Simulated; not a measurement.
# GaIr: a single-point run

Aim: a sound single-point run of GaIr. The structure is shown as the input types it.

Computed with an electronic-structure code (DFT, r2SCAN, all-electron LAPW, scalar-relativistic, unless a step's input says otherwise).

## 1. The system as given

The structure is cubic, space group Pm-3m (No. 221). Conventional cell: a = 3.004 Å, b = 3.004 Å, c = 3.004 Å, α = 90.00°, β = 90.00°, γ = 90.00°. Ga (site symmetry m-3m) has 8 Ir at 2.60 Å as nearest neighbours. Ir (site symmetry m-3m) has 8 Ga at 2.60 Å as nearest neighbours.

Structure file:

```xyz
2
Lattice="3.0040 0.0000 0.0000 0.0000 3.0040 0.0000 0.0000 0.0000 3.0040" Properties=species:S:1:pos:R:3 pbc="T T T"
Ga    0.0000    0.0000    0.0000
Ir    1.5020    1.5020    1.5020
```

## 2. Input and run

Contents of input.yaml:

```yaml
crystal:
  lattice:
    - [3.004, 0.0, 0.0]
    - [0.0, 3.004, 0.0]
    - [0.0, 0.0, 3.004]
  atoms:
    - { symbol: Ga, position: [0.0, 0.0, 0.0] }
    - { symbol: Ir, position: [0.5, 0.5, 0.5] }
kpoints:
  mp_grid: { grid: [12, 12, 12] }
  band_path:
    path:
      - [0.0, 0.0, 0.0]
      - [0.0, 0.5, 0.0]
      - [0.5, 0.5, 0.0]
      - [0.0, 0.0, 0.0]
      - [0.5, 0.5, 0.5]
      - [0.0, 0.5, 0.0]
      - [0.5, 0.5, 0.5]
      - [0.5, 0.5, 0.0]
    npoints: 14
scf:
  occupations: { method: fermi_dirac, width: 0.05 }
  mixing: { algorithm: anderson, beta: 1.5, ndim: 1, preconditioner: none }
  max_iter: 60
hamiltonian:
  xc: r2scan
  pseudopotentials: { kind: all_electron, lapw: { basis_error: 0.001 } }
output:
  forces: true
  stress: true
  eigenvalues: true
  populations: true
```

Command:

```bash
dft run input.yaml --threads 1 --pin off --max-ram 2048MiB --backend cpu --events-out ev --progress --plain --runs-dir out
```

Log:

```text
Error: invalid value for `scf.mixing.beta`: must be finite and in (0, 1]; got 1.5
```

Run time: 0.02 s. Hardware: 1 thread of Arm Neoverse V2, shared host; peak memory 0.031 GiB.

## 3. Diagnosis

Nothing was computed: the input was turned down at the start. The line that matters: «invalid value for `scf.mixing.beta`: must be finite and in (0, 1]; got 1.5»

The number typed is not permitted for that setting.

What to do: choose a value inside the allowed range.

## 4. What came out

| quantity | value |
| --- | --- |
| ending | refused |
| cause | value out of range |

In words: No usable result came of this input.
